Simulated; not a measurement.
# ZnSb2O: one candidate of a structure search, part 3 of 4

Aim: relax a trial structure of ZnSb2O and see where it ends.

DFT PBE, scalar-relativistic, plane waves, PAW. The steps go on from the part before.

**4. Full relaxation**

The end of the coarse run is made exact in the group found at a tolerance of 0.06 Å and reduced to its primitive cell.

Contents of input.yaml:

```yaml
crystal:
  lattice:
    - [0.0, 5.7589949754, 5.7589949754]
    - [5.7589949754, 0.0, 5.7589949754]
    - [5.7589949754, 5.7589949754, 0.0]
  atoms:
    - { symbol: Zn, position: [0.5, 0.5, 0.5] }
    - { symbol: Zn, position: [0.75, 0.75, 0.75] }
    - { symbol: Sb, position: [0.625, 0.625, 0.625] }
    - { symbol: Sb, position: [0.625, 0.625, 0.125] }
    - { symbol: Sb, position: [0.625, 0.125, 0.625] }
    - { symbol: Sb, position: [0.125, 0.625, 0.625] }
    - { symbol: O, position: [0.25, 0.25, 0.25] }
    - { symbol: O, position: [0.0, 0.0, 0.0] }
basis:
  ecutwfc: 420
kpoints:
  mp_grid: { grid: [6, 6, 6] }
hamiltonian:
  xc: pbe
scf:
  occupations: { method: gaussian, width: 0.1 }
output:
  forces: true
  stress: true
  eigenvalues: true
  write_density: true
  write_potential: true
  elf: true
  volumetric_format: npy
relax:
  adjacent_minimum: "off"
  f_tol: 0.01
  max_steps: 80
  cell: { stress_tol: 0.05 }
```

Launch:

```bash
> dft run input.yaml --threads 1 --pin off --max-ram 2560MiB --backend cpu --events-out ev --progress --plain --runs-dir out
```

Log:

```text
Warning: RAYON_NUM_THREADS=1 ignored (pool sized by the plan → 1); use --threads N
[... 10 set-up lines as earlier in the session ...]
Crystal: 8 atoms, lattice volume = 382.006 Å³
Basis set: ecut = 420 eV, 7391 PW (Γ), exchange–correlation on 120×120×120 points (8 copies of the dense FFT grid, shifted against one another)
Bands: 58, of which v1, the nominal top of the filled ones, is band 48 counted from 1 (47 counted from 0)
[... 1 set-up line as earlier in the session ...]
Space group: Fd-3m (ITA 227), of the structure as read, at distance tolerance 7.3e-5 Å
k-points: 16 of 216
[... 10 set-up lines as earlier in the session ...]
SCF iter   1: F=—  HF=-33703.409642 eV  |F-HF|=—  |Δ(HF+E_count)|=         —  Δρ=8.87e-2  dr2=6.58e1  ethr=1.77e-3  ⟨swp⟩=10.3  Hψ=4148  notcnv=0
preconditioner: auto → LDOS  [metal: Δε(μ)=0.017 eV  Ē_g=7.568 eV  σ=0.100 eV  W_gap=0.10  n_scr=58 (ndim 8)  ℏωp=13.7 eV  f_vac=0.366  D(μ)=10.54/eV (n_scr^D=64)  β→1.0]
SCF iter   2: F=—  HF=-33831.639587 eV  |F-HF|=—  |Δ(HF+E_count)|=    1.28e2  Δρ=2.61e-1  dr2=5.29e2  ethr=1.77e-3  ⟨swp⟩=8.7  Hψ=2368  notcnv=0  defer=61  recentre
preconditioner: auto → Resta (q_TF=auto, 2.167 Å⁻¹)  ε∞=2.6  [insulator: Δε(μ)=0.480 eV  Ē_g=11.106 eV  σ=0.100 eV  W_gap=0.97  n_scr=58 (ndim 8)  ℏωp=14.2 eV  f_vac=0.446  D(μ)=0.32/eV (n_scr^D=0)  ε∞_Penn≈2.6  vacuum switching on, ρ_ref=8.9e-3 e/Å³  β→0.5]
SCF iter   3: F=—  HF=-33696.732800 eV  |F-HF|=—  |Δ(HF+E_count)|=    1.35e2  Δρ=1.65e-1  dr2=2.17e2  ethr=1.77e-3  ⟨swp⟩=4.1  Hψ=2321  notcnv=0  defer=52
SCF iter   4: F=—  HF=-33700.749128 eV  |F-HF|=—  |Δ(HF+E_count)|=    4.02e0  Δρ=8.36e-2  dr2=5.97e1  ethr=1.77e-3  ⟨swp⟩=6.2  Hψ=2123  notcnv=0
SCF iter   5: F=—  HF=-33698.661906 eV  |F-HF|=—  |Δ(HF+E_count)|=    2.09e0  Δρ=7.99e-2  dr2=5.48e1  ethr=1.77e-3  ⟨swp⟩=1.0  Hψ=1072  notcnv=0  defer=3
SCF iter   6: F=—  HF=-33694.739381 eV  |F-HF|=—  |Δ(HF+E_count)|=    3.92e0  Δρ=7.36e-2  dr2=4.39e1  ethr=1.77e-3  ⟨swp⟩=2.1  Hψ=1128  notcnv=0  defer=22
SCF iter   7: F=—  HF=-33692.303519 eV  |F-HF|=—  |Δ(HF+E_count)|=    2.44e0  Δρ=1.26e-2  dr2=6.35e-1  ethr=1.77e-3  ⟨swp⟩=2.2  Hψ=1608  notcnv=0  defer=50
SCF iter   8: F=—  HF=-33692.678268 eV  |F-HF|=—  |Δ(HF+E_count)|=   3.75e-1  Δρ=3.75e-2  dr2=1.55e1  ethr=6.61e-4  ⟨swp⟩=2.4  Hψ=1145  notcnv=0  defer=39  recentre
SCF iter   9: F=—  HF=-33694.153011 eV  |F-HF|=—  |Δ(HF+E_count)|=    1.47e0  Δρ=6.31e-2  dr2=3.83e1  ethr=6.61e-4  ⟨swp⟩=2.0  Hψ=1015  notcnv=0  defer=39
SCF iter  10: F=—  HF=-33695.541504 eV  |F-HF|=—  |Δ(HF+E_count)|=    1.39e0  Δρ=7.02e-2  dr2=4.53e1  ethr=6.61e-4  ⟨swp⟩=1.9  Hψ=1147  notcnv=0  defer=41
SCF iter  11: F=—  HF=-33697.983116 eV  |F-HF|=—  |Δ(HF+E_count)|=    2.44e0  Δρ=7.56e-2  dr2=5.22e1  ethr=6.61e-4  ⟨swp⟩=2.1  Hψ=1061  notcnv=0  defer=41
SCF iter  12: F=—  HF=-33696.713507 eV  |F-HF|=—  |Δ(HF+E_count)|=    1.27e0  Δρ=7.66e-2  dr2=5.02e1  ethr=6.61e-4  ⟨swp⟩=1.9  Hψ=1114  notcnv=0  defer=47
SCF iter  13: F=—  HF=-33694.710418 eV  |F-HF|=—  |Δ(HF+E_count)|=    2.00e0  Δρ=7.12e-2  dr2=4.33e1  ethr=6.61e-4  ⟨swp⟩=2.0  Hψ=999  notcnv=0  defer=47
SCF iter  14: F=—  HF=-33692.236651 eV  |F-HF|=—  |Δ(HF+E_count)|=    2.47e0  Δρ=1.02e-2  dr2=8.60e-1  ethr=6.61e-4  ⟨swp⟩=2.4  Hψ=1331  notcnv=0  defer=50
SCF iter  15: F=—  HF=-33692.246899 eV  |F-HF|=—  |Δ(HF+E_count)|=   1.02e-2  Δρ=1.17e-2  dr2=1.26e0  ethr=6.61e-4  ⟨swp⟩=1.5  Hψ=1090  notcnv=0  defer=41
SCF iter  16: F=—  HF=-33692.219420 eV  |F-HF|=—  |Δ(HF+E_count)|=   2.75e-2  Δρ=9.68e-4  dr2=4.96e-3  ethr=6.61e-4  ⟨swp⟩=1.0  Hψ=887  notcnv=0  defer=41
SCF iter  17: F=—  HF=-33692.220771 eV  |F-HF|=—  |Δ(HF+E_count)|=   1.35e-3  Δρ=2.80e-3  dr2=6.66e-2  ethr=5.17e-6  ⟨swp⟩=2.0  Hψ=949  notcnv=0  defer=41
SCF iter  18: F=—  HF=-33692.261513 eV  |F-HF|=—  |Δ(HF+E_count)|=   4.07e-2  Δρ=1.49e-2  dr2=2.01e0  ethr=5.17e-6  ⟨swp⟩=2.0  Hψ=1367  notcnv=0  defer=41  recentre
SCF iter  19: F=—  HF=-33692.235351 eV  |F-HF|=—  |Δ(HF+E_count)|=   2.62e-2  Δρ=8.96e-3  dr2=7.22e-1  ethr=5.17e-6  ⟨swp⟩=1.1  Hψ=1073  notcnv=0  defer=41
SCF iter  20: F=—  HF=-33692.228598 eV  |F-HF|=—  |Δ(HF+E_count)|=   6.75e-3  Δρ=6.50e-3  dr2=3.78e-1  ethr=5.17e-6  ⟨swp⟩=1.0  Hψ=887  notcnv=0  defer=41
SCF iter  21: F=—  HF=-33692.222033 eV  |F-HF|=—  |Δ(HF+E_count)|=   6.56e-3  Δρ=2.58e-3  dr2=5.81e-2  ethr=5.17e-6  ⟨swp⟩=1.0  Hψ=887  notcnv=0  defer=41
SCF iter  22: F=—  HF=-33692.220818 eV  |F-HF|=—  |Δ(HF+E_count)|=   1.22e-3  Δρ=2.60e-4  dr2=1.84e-4  ethr=5.17e-6  ⟨swp⟩=1.0  Hψ=887  notcnv=0  defer=41
SCF iter  23: F=—  HF=-33692.220880 eV  |F-HF|=—  |Δ(HF+E_count)|=   6.25e-5  Δρ=2.07e-4  dr2=4.36e-4  ethr=1.92e-7  ⟨swp⟩=2.6  Hψ=1744  notcnv=0  defer=41
SCF iter  24: F=—  HF=-33692.220897 eV  |F-HF|=—  |Δ(HF+E_count)|=   1.74e-5  Δρ=5.03e-5  dr2=2.05e-5  ethr=1.92e-7  ⟨swp⟩=1.8  Hψ=904  notcnv=0  defer=41
SCF iter  25: F=—  HF=-33692.220858 eV  |F-HF|=—  |Δ(HF+E_count)|=   3.92e-5  Δρ=1.61e-5  dr2=1.30e-6  ethr=2.13e-8  ⟨swp⟩=1.0  Hψ=887  notcnv=0  defer=41
SCF iter  26: F=—  HF=-33692.220859 eV  |F-HF|=—  |Δ(HF+E_count)|=   3.78e-7  Δρ=1.54e-5  dr2=2.19e-6  ethr=1.36e-9  ⟨swp⟩=2.0  Hψ=1188  notcnv=0  defer=41
SCF iter  27: F=—  HF=-33692.220859 eV  |F-HF|=—  |Δ(HF+E_count)|=   4.33e-8  Δρ=5.87e-6  dr2=2.98e-7  ethr=1.36e-9  ⟨swp⟩=1.0  Hψ=887  notcnv=0  defer=41
SCF iter  28: F=-33692.220859 eV  HF=-33692.220859 eV  |F-HF|=3.68e-8  |Δ(HF+E_count)|=   1.72e-8  Δρ=1.94e-6  dr2=3.95e-8  ethr=1.04e-10  ⟨swp⟩=18.4  Hψ=6956  notcnv=0
SCF 1 converged in 28 iterations: F = -33692.220859 eV  dr2 = 3.95e-8
relax step   1: F+E_penalty+E_count = -33692.22085872 eV  Δ(F+E_penalty+E_count) = +0.000e0 eV  max|allowed force component| = 3.130e-17 eV/Å  Δτ_max = 0.0000 Å  P = +0.081 GPa  Ω = 382.006 Å³  (28 SCF iters, dr2 threshold 1.00e-7 eV, accepted)
Crystal: 8 atoms, lattice volume = 383.167 Å³
Basis set: ecut = 420 eV, 7583 PW (Γ), exchange–correlation on 120×120×120 points (8 copies of the dense FFT grid, shifted against one another)
[... 2 set-up lines as earlier in the session ...]
iter 1 solved again at ethr=1.30e-5 eV; its pass at ethr=3.10e-3 eV (dr2=1.25e-2 eV) is discarded
SCF iter   1: F=—  HF=-33692.220919 eV  |F-HF|=—  |Δ(HF+E_count)|=         —  Δρ=1.19e-3  dr2=1.26e-2  ethr=1.30e-5  ⟨swp⟩=1.0  Hψ=3186  notcnv=0
preconditioner: auto → LDOS  [metal: Δε(μ)=0.004 eV  Ē_g=7.658 eV  σ=0.100 eV  W_gap=0.03  n_scr=58 (ndim 8)  ℏωp=14.2 eV  f_vac=0.362  D(μ)=42.10/eV (n_scr^D=536)  β→1.0]
SCF iter   2: F=—  HF=-33692.220658 eV  |F-HF|=—  |Δ(HF+E_count)|=   2.61e-4  Δρ=1.96e-4  dr2=2.27e-4  ethr=1.30e-5  ⟨swp⟩=1.0  Hψ=928  notcnv=0
SCF iter   3: F=—  HF=-33692.220699 eV  |F-HF|=—  |Δ(HF+E_count)|=   4.11e-5  Δρ=1.50e-4  dr2=6.70e-5  ethr=2.36e-7  ⟨swp⟩=2.0  Hψ=1127  notcnv=0
SCF iter   4: F=—  HF=-33692.220669 eV  |F-HF|=—  |Δ(HF+E_count)|=   3.02e-5  Δρ=4.62e-5  dr2=1.05e-5  ethr=6.98e-8  ⟨swp⟩=2.0  Hψ=1165  notcnv=0
SCF iter   5: F=—  HF=-33692.220632 eV  |F-HF|=—  |Δ(HF+E_count)|=   3.71e-5  Δρ=5.12e-6  dr2=3.35e-7  ethr=1.10e-8  ⟨swp⟩=2.0  Hψ=1088  notcnv=0
SCF iter   6: F=—  HF=-33692.220632 eV  |F-HF|=—  |Δ(HF+E_count)|=   2.65e-8  Δρ=2.10e-6  dr2=4.95e-8  ethr=3.49e-10  ⟨swp⟩=2.0  Hψ=1331  notcnv=0
SCF iter   7: F=-33692.220632 eV  HF=-33692.220632 eV  |F-HF|=1.67e-9  |Δ(HF+E_count)|=   4.21e-9  Δρ=5.43e-7  dr2=3.13e-9  ethr=1.70e-11  ⟨swp⟩=9.4  Hψ=5682  notcnv=0
SCF 2 converged in 7 iterations: F = -33692.220632 eV  dr2 = 3.13e-9
relax step   2: F+E_penalty+E_count = -33692.22063191 eV  Δ(F+E_penalty+E_count) = +2.268e-4 eV  max|allowed force component| = 2.036e-16 eV/Å  Δτ_max = 0.0000 Å  P = +0.030 GPa  Ω = 383.167 Å³  energy of the carried Pulay correction = -6.275e-4 eV  (7 SCF iters, dr2 threshold 1.64e-8 eV, accepted)
Initial wavefunctions: pseudopotential atomic-orbital guess (no wavefunctions were taken with the density)
iter 1 solved again at ethr=1.60e-5 eV; its pass at ethr=3.10e-3 eV (dr2=1.54e-2 eV) is discarded
SCF iter   1: F=—  HF=-33692.219017 eV  |F-HF|=—  |Δ(HF+E_count)|=         —  Δρ=6.14e-5  dr2=1.31e-6  ethr=1.60e-5  ⟨swp⟩=2.0  Hψ=5763  notcnv=0
eigensolver tolerance schedule: the retry pair's looser diagonalisation over-reported the residual by 11759.93 of it (diagonalisation noise at an unbounded share of the residual, at the tolerance the schedule requests for it); recorded, not acted on — ethr = c·dr2/N_el stays at c = 1.0e-1
preconditioner: auto → LDOS  [metal: Δε(μ)=0.001 eV  Ē_g=7.661 eV  σ=0.100 eV  W_gap=0.01  n_scr=58 (ndim 8)  ℏωp=14.2 eV  f_vac=0.362  D(μ)=42.64/eV (n_scr^D=560)  β→1.0]
SCF iter   2: F=—  HF=-33692.221211 eV  |F-HF|=—  |Δ(HF+E_count)|=   2.19e-3  Δρ=2.55e-5  dr2=3.03e-6  ethr=1.36e-9  ⟨swp⟩=4.0  Hψ=2633  notcnv=0
SCF iter   3: F=—  HF=-33692.221210 eV  |F-HF|=—  |Δ(HF+E_count)|=   9.03e-7  Δρ=8.00e-6  dr2=2.01e-7  ethr=1.36e-9  ⟨swp⟩=2.0  Hψ=1628  notcnv=0
SCF iter   4: F=—  HF=-33692.221210 eV  |F-HF|=—  |Δ(HF+E_count)|=   5.64e-8  Δρ=3.40e-6  dr2=4.49e-8  ethr=2.09e-10  ⟨swp⟩=2.0  Hψ=1641  notcnv=0
SCF iter   5: F=—  HF=-33692.221210 eV  |F-HF|=—  |Δ(HF+E_count)|=   5.07e-9  Δρ=3.75e-6  dr2=4.03e-8  ethr=4.68e-11  ⟨swp⟩=2.9  Hψ=1988  notcnv=0
SCF iter   6: F=—  HF=-33692.221210 eV  |F-HF|=—  |Δ(HF+E_count)|=   3.09e-8  Δρ=4.43e-7  dr2=1.04e-9  ethr=4.19e-11  ⟨swp⟩=2.0  Hψ=1149  notcnv=0
SCF iter   7: F=—  HF=-33692.221210 eV  |F-HF|=—  |Δ(HF+E_count)|=   1.70e-8  Δρ=1.43e-7  dr2=2.38e-10  ethr=1.09e-12  ⟨swp⟩=2.1  Hψ=1371  notcnv=0
SCF iter   8: F=-33692.221210 eV  HF=-33692.221210 eV  |F-HF|=4.37e-11  |Δ(HF+E_count)|=   1.10e-9  Δρ=8.00e-8  dr2=4.43e-11  ethr=1.00e-12  ⟨swp⟩=9.1  Hψ=4584  notcnv=0
SCF 3 converged in 8 iterations: F = -33692.221210 eV  dr2 = 4.43e-11
relax step   3: F+E_penalty+E_count = -33692.22120977 eV  Δ(F+E_penalty+E_count) = -5.779e-4 eV  max|allowed force component| = 2.220e-16 eV/Å  Δτ_max = 0.0000 Å  P = +0.032 GPa  Ω = 383.167 Å³  stress off target by 3.20e-2 GPa  SCF on the basis re-selected at this cell (its energy is not comparable with the rows above)  (8 SCF iters)
basis re-selected at this cell: Δ(F+E_penalty+E_count) = -5.779e-4 eV, ΔP = +0.002 GPa vs the last step (what re-selecting the basis moved, of the pressure what is left beyond the Pulay correction that the steps carried, after the strain that the cell walked since its last selection, with what the two solves' SCF thresholds leave and, on support functions, any second-order correction that the steps lacked; it is no measure of the basis error at this ecutwfc). This SCF's stress stands 3.20e-2 GPa from its target on what of the cell is left free (relax.cell.stress_tol is 5.00e-2 GPa) and its largest allowed force component is 2.22e-16 eV/Å (relax.f_tol is 1.00e-2 eV/Å): within both
SCF converged after 8 iterations
Free energy (F): -33692.221210 eV
Harris-Foulkes:  -33692.221210 eV  (|F-HF|=4.37e-11)
Internal energy: -33692.008036 eV  (E = F + TS)
E sigma→0 (E₀):  -33692.114623 eV
Entropy (-TS):   -0.213174 eV (-26.647 meV/atom)
Fermi energy:    0.525482 eV
--- Per-component energies (eV) ---
  E_band       = -1422.099418
  E_kinetic    = 1414.832905
  E_local      = -17015.154696  (includes V_loc(G=0)·N_el)
  E_nonlocal   = 2764.968410
  E_hartree    = 7445.378445
  E_xc         = -961.675838
  E_vxc        = -657.260619  (∫ρ·V_xc dr)
  E_paw        = -22258.965023  (= ΣΔE_a)
  E_vpaw       = -2820.246937  (= ΣTr[D̂ρ^β])
  E_aug_tail   = 0.003728  (compensation charges beyond the density's cutoff)
  E_ewald      = -5081.395967
  E_smearing   = -0.213174  (= −TS)
  E_closure    = -0.000000  (closes the sum)
  Σ components = -33692.221210   (vs F -33692.221210, Δ=0.00e0)
--- Forces (eV/Å), atoms counted from 1 ---
  atom   1  Zn     0.00000000    -0.00000000    -0.00000000
  atom   2  Zn    -0.00000000     0.00000000     0.00000000
  atom   3  Sb     0.00000000    -0.00000000    -0.00000000
  atom   4  Sb     0.00000000    -0.00000000     0.00000000
  atom   5  Sb     0.00000000    -0.00000000    -0.00000000
  atom   6  Sb     0.00000000    -0.00000000    -0.00000000
  atom   7  O     -0.00000000    -0.00000000    -0.00000000
  atom   8  O      0.00000000     0.00000000     0.00000000
  max |Σ_I F_I| component: 3.76e-17 eV/Å
--- Stress (GPa, compression-positive) ---
        0.031955       0.000000       0.000000
       -0.000000       0.031955      -0.000000
        0.000000       0.000000       0.031955
  P = ⅓ Tr σ = 0.0320 GPa (0.320 kbar)
--- Band table (eV; the first three rows and the last of 16) ---
  k-point 0: bands = ["-28.5116", "-28.5116", "-28.5116", "-28.5111", "-28.5111", "-28.5098", "-28.5098", "-28.5098", "-28.5008", "-28.4907", "-28.4907", "-28.4907", "-28.4621", "-28.4621", "-28.4606", "-28.4606", "-28.4606", "-28.4530", "-28.4530", "-28.4530", "-14.2864", "-14.2825", "-9.5947", "-8.5067", "-8.5067", "-8.5067", "-7.1760", "-7.1760", "-7.1760", "-7.0161", "-7.0161", "-6.9545", "-6.9545", "-6.4383", "-6.4383", "-6.4383", "-5.6893", "-1.9387", "-1.9387", "-1.9387", "-0.0478", "-0.0478", "0.3962", "0.3962", "0.3962", "0.4398", "0.4398", "0.4398", "1.4235", "1.4235", "1.4235", "1.4745", "1.6353", "1.6353", "1.6353", "4.6189", "4.6189", "4.6189"]
  k-point 1: bands = ["-28.5116", "-28.5115", "-28.5115", "-28.5111", "-28.5111", "-28.5099", "-28.5099", "-28.5098", "-28.5003", "-28.4912", "-28.4907", "-28.4907", "-28.4619", "-28.4619", "-28.4607", "-28.4603", "-28.4603", "-28.4535", "-28.4535", "-28.4530", "-14.2862", "-14.2827", "-9.5534", "-8.5764", "-8.5071", "-8.5071", "-7.1749", "-7.1749", "-7.1674", "-7.0131", "-7.0131", "-6.9574", "-6.9574", "-6.6306", "-6.4435", "-6.4435", "-5.3550", "-2.0169", "-1.8718", "-1.8718", "-0.0512", "-0.0512", "0.3157", "0.4181", "0.4181", "0.4202", "0.4414", "0.4414", "0.7004", "1.2701", "1.2701", "1.5253", "1.5253", "1.6368", "2.1955", "4.7998", "4.8828", "4.8828"]
  k-point 2: bands = ["-28.5116", "-28.5114", "-28.5114", "-28.5109", "-28.5109", "-28.5102", "-28.5102", "-28.5098", "-28.4990", "-28.4923", "-28.4907", "-28.4907", "-28.4616", "-28.4616", "-28.4608", "-28.4593", "-28.4593", "-28.4549", "-28.4549", "-28.4530", "-14.2857", "-14.2832", "-9.4486", "-8.7387", "-8.5078", "-8.5078", "-7.1728", "-7.1728", "-7.1427", "-7.0056", "-7.0056", "-6.9649", "-6.9649", "-6.8505", "-6.4538", "-6.4538", "-4.8021", "-2.2466", "-1.7228", "-1.7228", "-0.1287", "-0.0083", "-0.0083", "0.3779", "0.3779", "0.4471", "0.4524", "0.4922", "0.4922", "0.8181", "0.8181", "1.4933", "1.4933", "1.6398", "2.6926", "5.1955", "5.3614", "5.3614"]
  k-point 15: bands = ["-28.5114", "-28.5114", "-28.5110", "-28.5110", "-28.5106", "-28.5106", "-28.5102", "-28.5102", "-28.4957", "-28.4957", "-28.4905", "-28.4905", "-28.4614", "-28.4614", "-28.4593", "-28.4593", "-28.4572", "-28.4572", "-28.4550", "-28.4550", "-14.2844", "-14.2844", "-9.1260", "-9.1260", "-8.5100", "-8.5100", "-7.1671", "-7.1671", "-7.0611", "-7.0611", "-6.9852", "-6.9852", "-6.9839", "-6.9839", "-6.4812", "-6.4812", "-3.5406", "-3.5406", "-1.2516", "-1.2516", "-0.2732", "-0.2732", "0.0243", "0.0243", "0.4516", "0.4516", "0.4805", "0.4805", "0.5314", "0.5314", "0.7947", "0.7947", "1.2600", "1.2600", "4.4632", "4.4632", "6.5471", "6.5471"]
--- Relaxed structure (2 steps of the walk, 2 accepted, 1 SCFs on fresh bases) ---
  F+E_penalty+E_count = -33692.22120977 eV   max|allowed force component| = 2.220e-16 eV/Å   (the final SCF, on the basis selected at the relaxed cell)
  cell:  # Å, volume = 383.1669 Å³
    - [2.547686016447795e-35, 5.764823402797539, 5.764823402797539]
    - [5.764823402797539, 1.9107645123358464e-35, 5.764823402797539]
    - [5.764823402797539, 5.764823402797539, -3.1846075205597443e-35]
  atoms:
    - { symbol: Zn, position: [0.49999999999999994, 0.49999999999999994, 0.49999999999999994] }
    - { symbol: Zn, position: [0.75, 0.75, 0.75] }
    - { symbol: Sb, position: [0.625, 0.625, 0.625] }
    - { symbol: Sb, position: [0.625, 0.625, 0.125] }
    - { symbol: Sb, position: [0.625, 0.125, 0.625] }
    - { symbol: Sb, position: [0.125, 0.625, 0.625] }
    - { symbol: O, position: [0.24999999999999997, 0.24999999999999997, 0.24999999999999997] }
    - { symbol: O, position: [-6.360751967956069e-35, 7.31872933092053e-35, 7.569109778058969e-35] }
```

Run time: 2.3 min. Hardware: 1 thread of Intel Xeon at 2.70GHz, shared host; peak memory 0.8 GiB.

The steps of the relaxation:

```csv
step,energy from step 1 (eV/cell),largest force component (eV/Å),pressure (GPa),volume (Å³)
1,0.0000,0.0000,0.08,382.01
2,0.0002,0.0000,0.03,383.17
3,-0.0004,0.0000,0.03,383.17
```

Step 1 is the start. Step 3 repeats the geometry before it on a plane-wave basis chosen anew for that cell, so its energy need not be comparable with the rows above.

Lengths and angles in the start's conventional setting:

|  | before | after | change |
| --- | --- | --- | --- |
| a (Å) | 11.518 | 11.530 | +0.1 % |
| b (Å) | 11.518 | 11.530 | +0.1 % |
| c (Å) | 11.518 | 11.530 | +0.1 % |
| volume (Å³/atom) | 47.75 | 47.90 | +0.3 % |
| shortest distance (Å) | 2.494 | 2.496 | +0.1 % |
| space group (0.01 Å) | Fd-3m | Fd-3m | same |

Forces and stress were held to the start's 48 operations: a distortion of lower symmetry was not tested.

Axes a, b and c in the maps are those of this run's conventional cell (a, b, c = 11.530, 11.530, 11.530 Å).

Density in a lattice plane of the grid's cell (edges 11.53 and 11.53 Å, at 0.000 of the third edge), which holds Zn and O.

Ten even steps from ' ' (0.00 e/Å³) to '@' (38.84 e/Å³):
```
                                                
                                                
                                                
                                                
                                                
                                                
                                                
                                                
                                                
@@..                    ..                    ..
                                                
                                                
                                                
                                                
                                                
                                                
                                                
                                                
                                                
..                    ..@@..                    
```
Columns run along the first of these edges and rows up along the second, over one cell in 24 and 20 even steps from the bottom left corner. Atoms in the plane (fractional): Zn at (0.00, 0.50), Zn at (0.50, 1.00), O at (0.00, 0.00), O at (0.50, 0.50).

ELF in the same plane.

Ten even steps from ' ' (0.00) to '@' (0.82):
```
@@@@**..    ..--====--::  ::--====--..    ::**@@
**++::      ::++****++--::--++****++::      ::++
            ::++******==--==******++::          
            ..--++**++--::--++**++--..          
  ..::--::..  ..::--::..  ..::--::..  ..::--::..
::--++**++--..                      ..--++**++--
--==******++::                      ::++******==
::--++****++::      ::++**++::      ::++****++--
  ::--====--..    ..**@@@@@@**::    ..--====--::
    ::--::..      --%%@@--@@%%--      ..::--::  
  ::--====--..    ::**@@@@@@**..    ..--====--::
::--++****++::      ::++**++::      ::++****++--
--==******++::                      ::++******==
::--++**++--..                      ..--++**++--
  ..::--::..  ..::--::..  ..::--::..  ..::--::..
            ..--++**++--::--++**++--..          
            ::++******==--==******++::          
**++::      ::++****++--::--++****++::      ::++
@@@@**::    ..--====--::  ::--====--..    ..**@@
--@@%%--      ..::--::      ::--::..      --%%@@
```
Columns run along the first of these edges and rows up along the second, over one cell in 24 and 20 even steps from the bottom left corner. Atoms in the plane (fractional): Zn at (0.00, 0.50), Zn at (0.50, 1.00), O at (0.00, 0.00), O at (0.50, 0.50).

Both are smooth fields of the valence electrons: close to the nuclei they are not physical.

Maxima of ELF outside the ion cores: 0.83 in the shell around O, 0.6 Å from O; 0.59 beside Sb, off the lines to its neighbours, 1.5 Å from Sb.

(Continued in part 4 of 4.)
